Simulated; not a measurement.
**Al3NiPt2: a trial structure relaxed**

The task: take a trial cell of Al3NiPt2 to zero force and stress.

Computed with an electronic-structure code (DFT PBE, scalar-relativistic, plane waves, PAW, unless a step's input says otherwise).

## (1) The system as given

The structure is tetragonal, space group P4/mmm (No. 123). The conventional cell has a = 3.097 Å, b = 3.097 Å, c = 9.291 Å, α = 90.00°, β = 90.00°, γ = 90.00°. Al (site symmetry 4mm) is surrounded by 4 Pt at 2.68 Å and 4 Ni at 2.68 Å. Around Al (site symmetry 4/mmm) lie 8 Pt at 2.68 Å. Ni (site symmetry 4/mmm) is surrounded by 8 Al at 2.68 Å. Pt (site symmetry 4mm) is surrounded by 8 Al at 2.68 Å.

Structure file:

```cif
data_structure
_symmetry_space_group_name_H-M 'P 1'
_symmetry_Int_Tables_number 1
_cell_length_a 3.0970
_cell_length_b 3.0970
_cell_length_c 9.2909
_cell_angle_alpha 90.000
_cell_angle_beta 90.000
_cell_angle_gamma 90.000
_cell_volume 89.11
loop_
_atom_site_label
_atom_site_type_symbol
_atom_site_fract_x
_atom_site_fract_y
_atom_site_fract_z
_atom_site_occupancy
Al1 Al 0.00000 0.00000 0.83333 1
Al2 Al 0.00000 0.00000 0.16667 1
Al3 Al 0.00000 0.00000 0.50000 1
Ni1 Ni 0.50000 0.50000 0.00000 1
Pt1 Pt 0.50000 0.50000 0.33333 1
Pt2 Pt 0.50000 0.50000 0.66667 1
```

The start is an ordering of an alloy on its end members' structure types: elements ordered on the sites of the AlNi type, Ni/Pt on Ni (P4/mmm, No. 123).

## (2) Probe: one point on a coarse mesh

File input.yaml:

```yaml
crystal:
  lattice:
    - [3.0969758, 0.0, 0.0]
    - [0.0, 3.0969758, 0.0]
    - [0.0, 0.0, 9.29092739]
  atoms:
    - { symbol: Al, position: [0.0, 0.0, 0.83333333] }
    - { symbol: Al, position: [0.0, 0.0, 0.16666667] }
    - { symbol: Al, position: [0.0, 0.0, 0.5] }
    - { symbol: Ni, position: [0.5, 0.5, 0.0], spin: 2.0 }
    - { symbol: Pt, position: [0.5, 0.5, 0.33333333] }
    - { symbol: Pt, position: [0.5, 0.5, 0.66666667] }
basis:
  ecutwfc: 420
kpoints:
  mp_grid: { grid: [6, 6, 2] }
hamiltonian:
  xc: pbe
scf:
  occupations: { method: gaussian, width: 0.1 }
  lower_state_search: "off"
output:
  forces: true
  stress: true
  eigenvalues: true
  populations: true
magnetization:
  spin_polarized: true
```

Launch:

```
dft run input.yaml --threads 1 --pin off --max-ram 2560MiB --backend cpu --events-out ev --progress --plain --runs-dir out
```

Output, cut to the lines that bear on the results:

```text
[...]
SCF converged after 21 iterations
Magnetization: 0.0000 μB (31.5000 up, 31.5000 down)
Absolute magnetization: 0.0000 μB (∫|ρ↑−ρ↓|, with the PAW one-centre terms)
Spin contamination: 0.0000 ħ² per cell (⟨S²⟩ above its minimum at these occupations)
Per-site moments (μB) at R_I (Å): [(2.6589460488653187e-7, 1.106349618405318), (2.6589460489920947e-7, 1.1063496184053179), (2.44133093951889e-7, 1.1063496405323103), (4.745649896824251e-6, 1.1063496405323103), (5.502728086029444e-7, 1.1063496184053179), (5.502728086207337e-7, 1.106349618405318)]
Free energy (F): -32502.861704 eV
[...]
E sigma→0 (E₀):  -32502.854144 eV
Entropy (-TS):   -0.015121 eV (-2.520 meV/atom)
Fermi energy:    14.743836 eV
[...]
--- Forces (eV/Å), atoms counted from 1 ---
  atom   1  Al    -0.00000000     0.00000000     0.90321857
  atom   2  Al     0.00000000     0.00000000    -0.90321857
  atom   3  Al    -0.00000000     0.00000000     0.00000000
  atom   4  Ni     0.00000000    -0.00000000     0.00000000
  atom   5  Pt     0.00000000     0.00000000    -0.06008795
  atom   6  Pt    -0.00000000     0.00000000     0.06008795
[...]
--- Stress (GPa, compression-positive) ---
       -7.260858      -0.000000       0.000000
       -0.000000      -7.260858      -0.000000
        0.000000      -0.000000      -9.930550
  P = ⅓ Tr σ = -8.1508 GPa (-81.508 kbar)
--- Band table (eV; the first three rows and the last of 40) ---
[...]
--- Löwdin populations: 6 sites ---
  site symbol       q [e]    m [muB]
     0     Al      3.2280     0.0000
     1     Al      3.2280     0.0000
     2     Al      3.1323     0.0000
     3     Ni     17.4959     0.0000
     4     Pt     17.7305     0.0000
     5     Pt     17.7305     0.0000
  spilling = 0.007219 (of n_electrons = 63.000000)
```

It took 35 s on 1 thread of Intel Xeon at 2.50GHz (Skylake/Cascade Lake), shared host; peak memory 0.45 GiB.

Site by site:

| atom | Löwdin electrons |
| --- | --- |
| Al1 | 3.23 |
| Al2 | 3.23 |
| Al3 | 3.13 |
| Ni4 | 17.50 |
| Pt5 | 17.73 |
| Pt6 | 17.73 |

The Löwdin counts miss 0.45 of the 63 electrons, which the atomic orbitals do not span, so they are no charges.

Read-out: pressure -8.2 GPa, largest force 0.90 eV/Å, gap on this mesh none (metal). A guess like this is first relaxed loosely on the coarse mesh.

## (3) Rough relaxation on the coarse mesh

input.yaml: that of step 2 with these lines changed.

```diff
@@ -28 +28,6 @@
   spin_polarized: true
+relax:
+  adjacent_minimum: "off"
+  f_tol: 0.04
+  max_steps: 70
+  cell: { stress_tol: 0.4 }
```

Launch:

```
dft run input.yaml --threads 1 --pin off --max-ram 2560MiB --backend cpu --events-out ev --progress --plain --runs-dir out
```

Output:

```text
Warning: RAYON_NUM_THREADS=1 ignored (pool sized by the plan → 1); use --threads N
Engine: dft, x86_64-unknown-linux-gnu
Pseudopotentials: kind: paw
Pseudopotential: Al, paw, valence charge 3, recommended cutoff 420 eV (normal), Al.paw
Pseudopotential: Ni, paw, valence charge 18, recommended cutoff 420 eV (normal), Ni.paw
Pseudopotential: Pt, paw, valence charge 18, recommended cutoff 420 eV (normal), Pt.paw
Functional definition: PBE
  parameter kappa = 0.804
  parameter beta = 0.06672455060314922
  exchange = pbe_x(kappa = kappa, mu = beta*pi^2/3)
  correlation = pbe_c(beta = beta)
Crystal: 6 atoms, lattice volume = 89.112 Å³
Basis set: ecut = 420 eV, 1775 PW (Γ), exchange–correlation on 48×48×128 points (8 copies of the dense FFT grid, shifted against one another)
Bands: 39, of which v1, the nominal top of the filled ones, is band 32 counted from 1 (31 counted from 0)
Symmetry: 16 space group operations
Space group: P4/mmm (ITA 123), of the structure as read, at distance tolerance 4.5e-5 Å
Magnetic group: BNS 123.339 (UNI 999), of the structure as read, at distance tolerance 4.5e-5 Å
k-points: 20 of 72
Non-local potential: Al, projectors of the file, l = 0: 2, l = 1: 2, l = 2: 1
Non-local potential: Ni, projectors of the file, l = 0: 3, l = 1: 2, l = 2: 3, l = 3: 1
Non-local potential: Pt, projectors of the file, l = 0: 3, l = 1: 2, l = 2: 2, l = 3: 1
PAW form: soft (Blöchl's): semilocal exchange-correlation on the pseudo side does not see the compensation charge
PAW one-centre angular grid: Al, 110 points (default); XC on 64 Gauss nodes
PAW one-centre angular grid: Ni, 590 points (default); XC on 64 Gauss nodes
PAW one-centre angular grid: Pt, 590 points (default); XC on 64 Gauss nodes
Initial density: superposition of atomic densities (chi_scale 0.1, normalization cell, long waves 10 % of neutral atoms (reshape's long-wave potential 1.10 eV rms, cloud 2.57 Å wide))
Starting moments: Σ|m| = 2 μB on 1 of 6 sites
Initial wavefunctions: pseudopotential atomic-orbital guess
Functional: x = pbe(κ = 0.804, μ = 0.2195149727645171), c = pbe(β = 0.06672455060314922)
SCF iter   1: F=—  HF=-32522.747623 eV  |F-HF|=—  |Δ(HF+E_count)|=         —  Δρ=2.32e-1 (↑8.70e-2 ↓2.32e-1)  dr2=2.08e2  dr2_m=7.27e0  M=0.141 μB ∫|m|=0.155 μB  β_m=0.30  ethr=3.10e-3  ⟨swp⟩=7.3  Hψ=6494  notcnv=0
preconditioner: auto → Kerker (q_TF=auto, 2.575 Å⁻¹)  [metal: Δε(μ)=0.032 eV  Ē_g=8.331 eV  σ=0.100 eV  W_gap=0.18  n_scr=26 (ndim 8)  ℏωp=24.6 eV  f_vac=0.000  D(μ)=2.54/eV (n_scr^D=18)]
spin=Collinear: Kerker preconditioning applied to the charge; magnetization (m = ρ↑ − ρ↓) channel mixes plain (no charge-response kernel on spin).
SCF iter   2: F=—  HF=-32507.164120 eV  |F-HF|=—  |Δ(HF+E_count)|=    1.56e1  Δρ=1.01e-1 (↑7.78e-2 ↓1.01e-1)  dr2=4.71e1  dr2_m=5.48e0  M=0.113 μB ∫|m|=0.459 μB  β_m=0.30  ethr=3.10e-3  ⟨swp⟩=3.8  Hψ=4209  notcnv=0  defer=90
SCF iter   3: F=—  HF=-32504.043005 eV  |F-HF|=—  |Δ(HF+E_count)|=    3.12e0  Δρ=8.45e-2 (↑8.45e-2 ↓6.90e-2)  dr2=1.34e1  dr2_m=4.44e0  M=0.280 μB ∫|m|=0.617 μB  β_m=0.30  ethr=3.10e-3  ⟨swp⟩=3.0  Hψ=2738  notcnv=0  defer=72
SCF iter   4: F=—  HF=-32502.763043 eV  |F-HF|=—  |Δ(HF+E_count)|=    1.28e0  Δρ=8.71e-2 (↑5.57e-2 ↓8.71e-2)  dr2=3.97e0  dr2_m=4.10e0  M=0.368 μB ∫|m|=0.662 μB  β_m=0.30  ethr=3.10e-3  ⟨swp⟩=3.1  Hψ=3471  notcnv=0  defer=77
SCF iter   5: F=—  HF=-32507.425657 eV  |F-HF|=—  |Δ(HF+E_count)|=    4.66e0  Δρ=1.93e-1 (↑1.55e-1 ↓1.93e-1)  dr2=1.27e2  dr2_m=3.24e-1  M=2.102 μB ∫|m|=2.608 μB  β_m=0.30  ethr=3.10e-3  ⟨swp⟩=4.2  Hψ=3784  notcnv=0  defer=82
SCF iter   6: F=—  HF=-32502.431442 eV  |F-HF|=—  |Δ(HF+E_count)|=    4.99e0  Δρ=8.09e-2 (↑5.79e-2 ↓8.09e-2)  dr2=8.51e-1  dr2_m=3.91e0  M=0.499 μB ∫|m|=0.855 μB  β_m=0.30  ethr=3.10e-3  ⟨swp⟩=3.5  Hψ=3608  notcnv=0  defer=71
SCF iter   7: F=—  HF=-32502.489160 eV  |F-HF|=—  |Δ(HF+E_count)|=   5.77e-2  Δρ=5.32e-2 (↑5.32e-2 ↓3.55e-2)  dr2=3.07e-1  dr2_m=1.59e0  M=0.559 μB ∫|m|=0.936 μB  β_m=0.30  ethr=1.35e-3  ⟨swp⟩=2.3  Hψ=2552  notcnv=0  defer=79
Mixer restart at iter 7: flushing history
spin-set hold released at iteration 7 (the charge has settled, or the pull on large starting moments outlasts its swing): the magnetisation degrees of freedom join the quasi-Newton model from the next iteration; the mixer history was flushed
SCF iter   8: F=—  HF=-32502.642378 eV  |F-HF|=—  |Δ(HF+E_count)|=   1.53e-1  Δρ=6.45e-2 (↑2.99e-2 ↓6.45e-2)  dr2=1.16e0  dr2_m=1.80e0  M=0.348 μB ∫|m|=0.608 μB  β_m=0.65  ethr=4.88e-4  ⟨swp⟩=2.0  Hψ=2404  notcnv=0  defer=79
SCF iter   9: F=—  HF=-32502.939585 eV  |F-HF|=—  |Δ(HF+E_count)|=   2.97e-1  Δρ=4.56e-2 (↑4.56e-2 ↓2.04e-2)  dr2=3.48e0  dr2_m=1.46e-1  M=0.480 μB ∫|m|=0.754 μB  β_m=0.39  ethr=4.88e-4  ⟨swp⟩=2.6  Hψ=3168  notcnv=0  defer=79
SCF iter  10: F=—  HF=-32502.846031 eV  |F-HF|=—  |Δ(HF+E_count)|=   9.36e-2  Δρ=1.53e-2 (↑7.94e-3 ↓1.53e-2)  dr2=9.99e-2  dr2_m=1.09e-1  M=0.129 μB ∫|m|=0.251 μB  β_m=0.64  ethr=4.88e-4  ⟨swp⟩=2.1  Hψ=2762  notcnv=0  defer=75
SCF iter  11: F=—  HF=-32502.859979 eV  |F-HF|=—  |Δ(HF+E_count)|=   1.39e-2  Δρ=5.93e-3 (↑1.38e-3 ↓5.93e-3)  dr2=2.99e-2  dr2_m=1.07e-2  M=0.060 μB ∫|m|=0.105 μB  β_m=0.56  ethr=1.59e-4  ⟨swp⟩=2.0  Hψ=1958  notcnv=0  defer=78
SCF iter  12: F=—  HF=-32502.861365 eV  |F-HF|=—  |Δ(HF+E_count)|=   1.39e-3  Δρ=2.97e-3 (↑2.97e-3 ↓8.40e-4)  dr2=8.99e-3  dr2_m=1.13e-3  M=0.039 μB ∫|m|=0.058 μB  β_m=0.78  ethr=4.75e-5  ⟨swp⟩=1.6  Hψ=1838  notcnv=0  defer=79
SCF iter  13: F=—  HF=-32502.861484 eV  |F-HF|=—  |Δ(HF+E_count)|=   1.19e-4  Δρ=2.18e-3 (↑5.60e-4 ↓2.18e-3)  dr2=3.90e-3  dr2_m=1.43e-3  M=-0.025 μB ∫|m|=0.036 μB  β_m=0.73  ethr=1.43e-5  ⟨swp⟩=2.0  Hψ=1770  notcnv=0  defer=79
SCF iter  14: F=—  HF=-32502.861588 eV  |F-HF|=—  |Δ(HF+E_count)|=   1.04e-4  Δρ=8.34e-4 (↑5.36e-4 ↓8.34e-4)  dr2=1.17e-4  dr2_m=3.81e-4  M=-0.015 μB ∫|m|=0.019 μB  β_m=0.72  ethr=6.19e-6  ⟨swp⟩=1.4  Hψ=1539  notcnv=0  defer=79
SCF iter  15: F=—  HF=-32502.861699 eV  |F-HF|=—  |Δ(HF+E_count)|=   1.12e-4  Δρ=4.03e-4 (↑4.03e-4 ↓6.98e-5)  dr2=1.94e-4  dr2_m=2.86e-5  M=-0.005 μB ∫|m|=0.005 μB  β_m=0.78  ethr=1.85e-7  ⟨swp⟩=2.0  Hψ=2021  notcnv=0  defer=79
SCF iter  16: F=—  HF=-32502.861698 eV  |F-HF|=—  |Δ(HF+E_count)|=   1.08e-6  Δρ=1.11e-4 (↑1.08e-4 ↓1.11e-4)  dr2=4.75e-5  dr2_m=2.23e-8  M=0.000 μB ∫|m|=0.000 μB  β_m=0.69  ethr=1.85e-7  ⟨swp⟩=1.5  Hψ=1577  notcnv=0  defer=79
SCF iter  17: F=—  HF=-32502.861704 eV  |F-HF|=—  |Δ(HF+E_count)|=   6.21e-6  Δρ=5.06e-5 (↑2.14e-5 ↓5.06e-5)  dr2=5.24e-6  dr2_m=2.13e-7  M=0.001 μB ∫|m|=0.001 μB  β_m=0.85  ethr=7.53e-8  ⟨swp⟩=1.0  Hψ=1479  notcnv=0  defer=79
iter 18 did not close the SCF: its close was put off for a magnetic moment that had not settled (scf_convergence_deferred on its scf_iter line)
SCF iter  18: F=-32502.861704 eV  HF=-32502.861704 eV  |F-HF|=1.05e-8  |Δ(HF+E_count)|=   1.14e-7  Δρ=3.86e-6 (↑3.86e-6 ↓2.87e-6)  dr2=1.44e-8  dr2_m=3.51e-9  M=0.000 μB ∫|m|=0.000 μB  β_m=0.92  ethr=1.59e-10  ⟨swp⟩=10.1  Hψ=8024  notcnv=0
iter 19 did not close the SCF: its close was put off for a magnetic moment that had not settled (scf_convergence_deferred on its scf_iter line)
SCF iter  19: F=-32502.861704 eV  HF=-32502.861704 eV  |F-HF|=2.73e-8  |Δ(HF+E_count)|=   2.61e-9  Δρ=4.74e-6 (↑4.74e-6 ↓1.19e-6)  dr2=2.94e-8  dr2_m=3.61e-9  M=0.000 μB ∫|m|=0.000 μB  β_m=0.91  ethr=2.29e-11  ⟨swp⟩=1.8  Hψ=4366  notcnv=0
iter 20 did not close the SCF: its close was put off for a magnetic moment that had not settled (scf_convergence_deferred on its scf_iter line)
SCF iter  20: F=-32502.861704 eV  HF=-32502.861704 eV  |F-HF|=7.89e-10  |Δ(HF+E_count)|=  1.86e-10  Δρ=1.16e-6 (↑1.16e-6 ↓3.19e-7)  dr2=1.02e-9  dr2_m=4.01e-10  M=0.000 μB ∫|m|=0.000 μB  β_m=0.92  ethr=2.29e-11  ⟨swp⟩=1.6  Hψ=3467  notcnv=0
SCF iter  21: F=-32502.861704 eV  HF=-32502.861704 eV  |F-HF|=3.20e-10  |Δ(HF+E_count)|=  1.67e-10  Δρ=4.74e-7 (↑4.74e-7 ↓1.68e-7)  dr2=3.42e-10  dr2_m=2.47e-11  M=0.000 μB ∫|m|=0.000 μB  ethr=1.63e-12  ⟨swp⟩=1.0  Hψ=3313  notcnv=0
WARN: the starting moments were not kept: the SCF closed with an absolute magnetisation of 7.4e-6 μB, where they sum to 2 μB in size (1 site). That is at most 0.1 of that sum. Measured as dr2_m measures the in/out step, that magnetisation stands 6.3e-11 eV from none, at or under the dr2_threshold of 1.0e-7 eV: it is no larger than a step whose dr2_m would equal this threshold. The system may hold no moment; this SCF shows only that its start led to no more than that. To try another start: raise the starting moments (crystal.atoms[].spin, magnetization.per_species, magnetization.initial_magnetization, or on a non-collinear deck that types none of these the spinor_matrix: blocks that start its atoms; where the total moment is fixed, keep their sum and leave initial_magnetization as it is; typed ones take the place of any that the run laid by itself, positive ones on a crystal's lanthanoids without a Hubbard term where scf.initial_density.shell_occupations: [] is typed) or, if the notice of its spin-set hold's release reads "site moments contracting" or "site moments show no strong build", lengthen the hold (scf.mixing.spin_hold: { on: { confirm: 4 } }). Each may lead to a state that holds a moment. A second SCF, from the converged charge density, with the starting moments and any scf.initial_density.shell_occupations laid on it anew, would have followed, and was not run: the deck does not ask for one (magnetization.retry_lost_moments is false, the default). To let it run, set magnetization.retry_lost_moments: true and run the deck again, where that key's refused combinations let it; where memory then withholds it, that run's warning says so.
SCF 1 converged in 21 iterations: F = -32502.861704 eV  dr2 = 3.42e-10
relax step   1: F+E_penalty+E_count = -32502.86170410 eV  Δ(F+E_penalty+E_count) = +0.000e0 eV  max|allowed force component| = 9.032e-1 eV/Å  Δτ_max = 0.0000 Å  P = -8.151 GPa  Ω = 89.112 Å³  (21 SCF iters, dr2 threshold 1.00e-7 eV, accepted)
[... 22 lines left out ...]
relax step   2: F+E_penalty+E_count = -32503.18552079 eV  Δ(F+E_penalty+E_count) = -3.238e-1 eV  max|allowed force component| = 1.296e-1 eV/Å  Δτ_max = 0.1405 Å  P = +2.967 GPa  Ω = 82.141 Å³  energy of the carried Pulay correction = +2.822e-3 eV  (12 SCF iters, dr2 threshold 6.00e-7 eV, accepted)
[... 20 lines left out ...]
relax step   3: F+E_penalty+E_count = -32503.20454220 eV  Δ(F+E_penalty+E_count) = -1.902e-2 eV  max|allowed force component| = 6.969e-2 eV/Å  Δτ_max = 0.0145 Å  P = -0.504 GPa  Ω = 83.743 Å³  energy of the carried Pulay correction = +2.153e-3 eV  (11 SCF iters, dr2 threshold 6.00e-7 eV, accepted)
[... 16 lines left out ...]
relax step   4: F+E_penalty+E_count = -32503.20734268 eV  Δ(F+E_penalty+E_count) = -2.800e-3 eV  max|allowed force component| = 2.096e-2 eV/Å  Δτ_max = 0.0084 Å  P = -0.030 GPa  Ω = 83.570 Å³  energy of the carried Pulay correction = +2.225e-3 eV  (8 SCF iters, dr2 threshold 6.00e-7 eV, accepted)
[... 13 lines left out ...]
relax step   5: F+E_penalty+E_count = -32503.20539592 eV  Δ(F+E_penalty+E_count) = +1.947e-3 eV  max|allowed force component| = 2.099e-2 eV/Å  Δτ_max = 0.0000 Å  P = -0.041 GPa  Ω = 83.570 Å³  stress off target by 1.26e-1 GPa  SCF on the basis re-selected at this cell (its energy is not comparable with the rows above)  (6 SCF iters)
basis re-selected at this cell: Δ(F+E_penalty+E_count) = +1.947e-3 eV, ΔP = -0.011 GPa vs the last step (what re-selecting the basis moved, of the pressure what is left beyond the Pulay correction that the steps carried, after the strain that the cell walked since its last selection, with what the two solves' SCF thresholds leave and, on support functions, any second-order correction that the steps lacked; it is no measure of the basis error at this ecutwfc). The dense FFT grid was sized anew with the basis: this SCF ran on 24×24×60 points, the steps before it on 24×24×64, so part of this shift can come from that change (see relax.cell in the input reference). This SCF's stress stands 1.26e-1 GPa from its target on what of the cell is left free (relax.cell.stress_tol is 4.00e-1 GPa) and its largest allowed force component is 2.10e-2 eV/Å (relax.f_tol is 4.00e-2 eV/Å): within both
SCF converged after 6 iterations
Magnetization: 0.0000 μB (31.5000 up, 31.5000 down)
Absolute magnetization: 0.0000 μB (∫|ρ↑−ρ↓|, with the PAW one-centre terms)
Spin contamination: 0.0000 ħ² per cell (⟨S²⟩ above its minimum at these occupations)
Per-site moments (μB) at R_I (Å): [(-7.021470780427635e-9, 1.0572641038301533), (-7.021470792516001e-9, 1.0572641038301531), (2.737842171552582e-10, 1.0945243944883072), (2.2075559904700008e-7, 1.0572641038301531), (2.7335476801412712e-9, 1.0945243944883074), (2.733547640166587e-9, 1.0945243944883072)]
Free energy (F): -32503.205396 eV
Harris-Foulkes:  -32503.205396 eV  (|F-HF|=1.29e-9)
Internal energy: -32503.197817 eV  (E = F + TS)
E sigma→0 (E₀):  -32503.201606 eV
Entropy (-TS):   -0.007579 eV (-1.263 meV/atom)
Fermi energy:    16.024378 eV
--- Per-component energies (eV) ---
  E_band       = -773.493668
  E_kinetic    = 1639.282154
  E_local      = -8846.676092  (includes V_loc(G=0)·N_el)
  E_nonlocal   = 1066.118224
  E_hartree    = 3649.663465
  E_xc         = -732.730414
  E_vxc        = -808.859547  (∫ρ·V_xc dr)
  E_paw        = -21944.480768  (= ΣΔE_a)
  E_vpaw       = -1122.683386  (= ΣTr[D̂ρ^β])
  E_aug_tail   = 0.000912  (compensation charges beyond the density's cutoff)
  E_ewald      = -7334.375298
  E_smearing   = -0.007579  (= −TS)
  E_closure    = -0.000000  (closes the sum)
  Σ components = -32503.205396   (vs F -32503.205396, Δ=0.00e0)
--- Forces (eV/Å), atoms counted from 1 ---
  atom   1  Al    -0.00000000    -0.00000000    -0.00713238
  atom   2  Al     0.00000000     0.00000000     0.00713238
  atom   3  Al     0.00000000    -0.00000000     0.00000000
  atom   4  Ni    -0.00000000     0.00000000     0.00000000
  atom   5  Pt    -0.00000000    -0.00000000    -0.02099209
  atom   6  Pt     0.00000000     0.00000000     0.02099209
  max |Σ_I F_I| component: 3.11e-30 eV/Å
--- Stress (GPa, compression-positive) ---
       -0.123835       0.000000      -0.000000
        0.000000      -0.123835      -0.000000
       -0.000000      -0.000000       0.125826
  P = ⅓ Tr σ = -0.0406 GPa (-0.406 kbar)
--- Band table (eV; the first three rows and the last of 40) ---
  k-point 0 ↑: bands = ["-87.1742", "-82.9797", "-82.9780", "-47.5980", "-47.5980", "-47.5629", "-37.2935", "-37.2399", "-37.1864", "-37.1864", "-37.1820", "-37.1820", "4.5083", "6.4354", "6.8751", "10.2504", "10.4047", "10.5584", "10.7611", "12.0613", "12.0613", "12.2742", "12.7618", "12.7618", "13.2683", "13.2957", "13.3940", "14.3329", "14.3329", "14.4146", "16.0418", "16.2081", "19.6247", "19.6247", "21.6261", "22.4569", "22.4681", "22.4681", "22.5383"]
[... 3 lines left out ...]
--- Relaxed structure (4 steps of the walk, 4 accepted, 1 SCFs on fresh bases) ---
  F+E_penalty+E_count = -32503.20539592 eV   max|allowed force component| = 2.099e-2 eV/Å   (the final SCF, on the basis selected at the relaxed cell)
  cell:  # Å, volume = 83.5696 Å³
    - [3.0936296824081038, 3.004571792316316e-34, -6.176064239761315e-34]
    - [2.1699685166728948e-33, 3.0936296824081038, 8.095651773741185e-34]
    - [-3.4552575574448044e-33, 2.4286955295083047e-33, 8.73195762087626]
  atoms:
    - { symbol: Al, position: [8.564943212586676e-34, 8.502998693015616e-34, 0.8470360365528286] }
    - { symbol: Al, position: [1.1413176514432438e-34, 8.50299869301562e-34, 0.15296396344717123] }
    - { symbol: Al, position: [-3.079776247876417e-33, 1.4702309043813406e-33, 0.4999999999999999] }
    - { symbol: Ni, position: [0.5, 0.5, -3.316663430537882e-34] }
    - { symbol: Pt, position: [0.5, 0.5, 0.32801808887432876] }
    - { symbol: Pt, position: [0.5, 0.5, 0.671981911125671] }
--- Löwdin populations: 6 sites ---
  site symbol       q [e]    m [muB]
     0     Al      3.2235    -0.0000
     1     Al      3.2235    -0.0000
     2     Al      3.1259     0.0000
     3     Ni     17.4990     0.0000
     4     Pt     17.7307    -0.0000
     5     Pt     17.7307    -0.0000
  spilling = 0.007406 (of n_electrons = 63.000000)
```

Run time: 2 min. Hardware: 1 thread of Intel Xeon at 2.50GHz (Skylake/Cascade Lake), shared host; peak memory 0.48 GiB.

Relaxation path:

```csv
step,E - E(step 1) (eV/cell),largest force component (eV/Å),pressure (GPa),volume (Å³)
1,0.0000,0.9032,-8.15,89.11
2,-0.3238,0.1296,2.97,82.14
3,-0.3428,0.0697,-0.50,83.74
4,-0.3456,0.0210,-0.03,83.57
5,-0.3437,0.0210,-0.04,83.57
```

Step 1 is the start. Step 5 repeats the geometry before it on a plane-wave basis chosen anew for that cell, so its energy need not be comparable with the rows above.

|  | before | after | change |
| --- | --- | --- | --- |
| a (Å) | 3.097 | 3.094 | -0.1 % |
| b (Å) | 3.097 | 3.094 | -0.1 % |
| c (Å) | 9.291 | 8.732 | -6.0 % |
| volume (Å³/atom) | 14.85 | 13.93 | -6.2 % |
| shortest distance (Å) | 2.682 | 2.563 | -4.4 % |
| space group (0.01 Å) | P4/mmm | P4/mmm | same |

The run keeps the 16 symmetry operations of the start, so it could not have lowered the symmetry.

Site by site:

| atom | Löwdin electrons |
| --- | --- |
| Al1 | 3.22 |
| Al2 | 3.22 |
| Al3 | 3.13 |
| Ni4 | 17.50 |
| Pt5 | 17.73 |
| Pt6 | 17.73 |

The Löwdin counts miss 0.47 of the 63 electrons, which the atomic orbitals do not span, so they are no charges.

(Continued in part 2 of 2.)
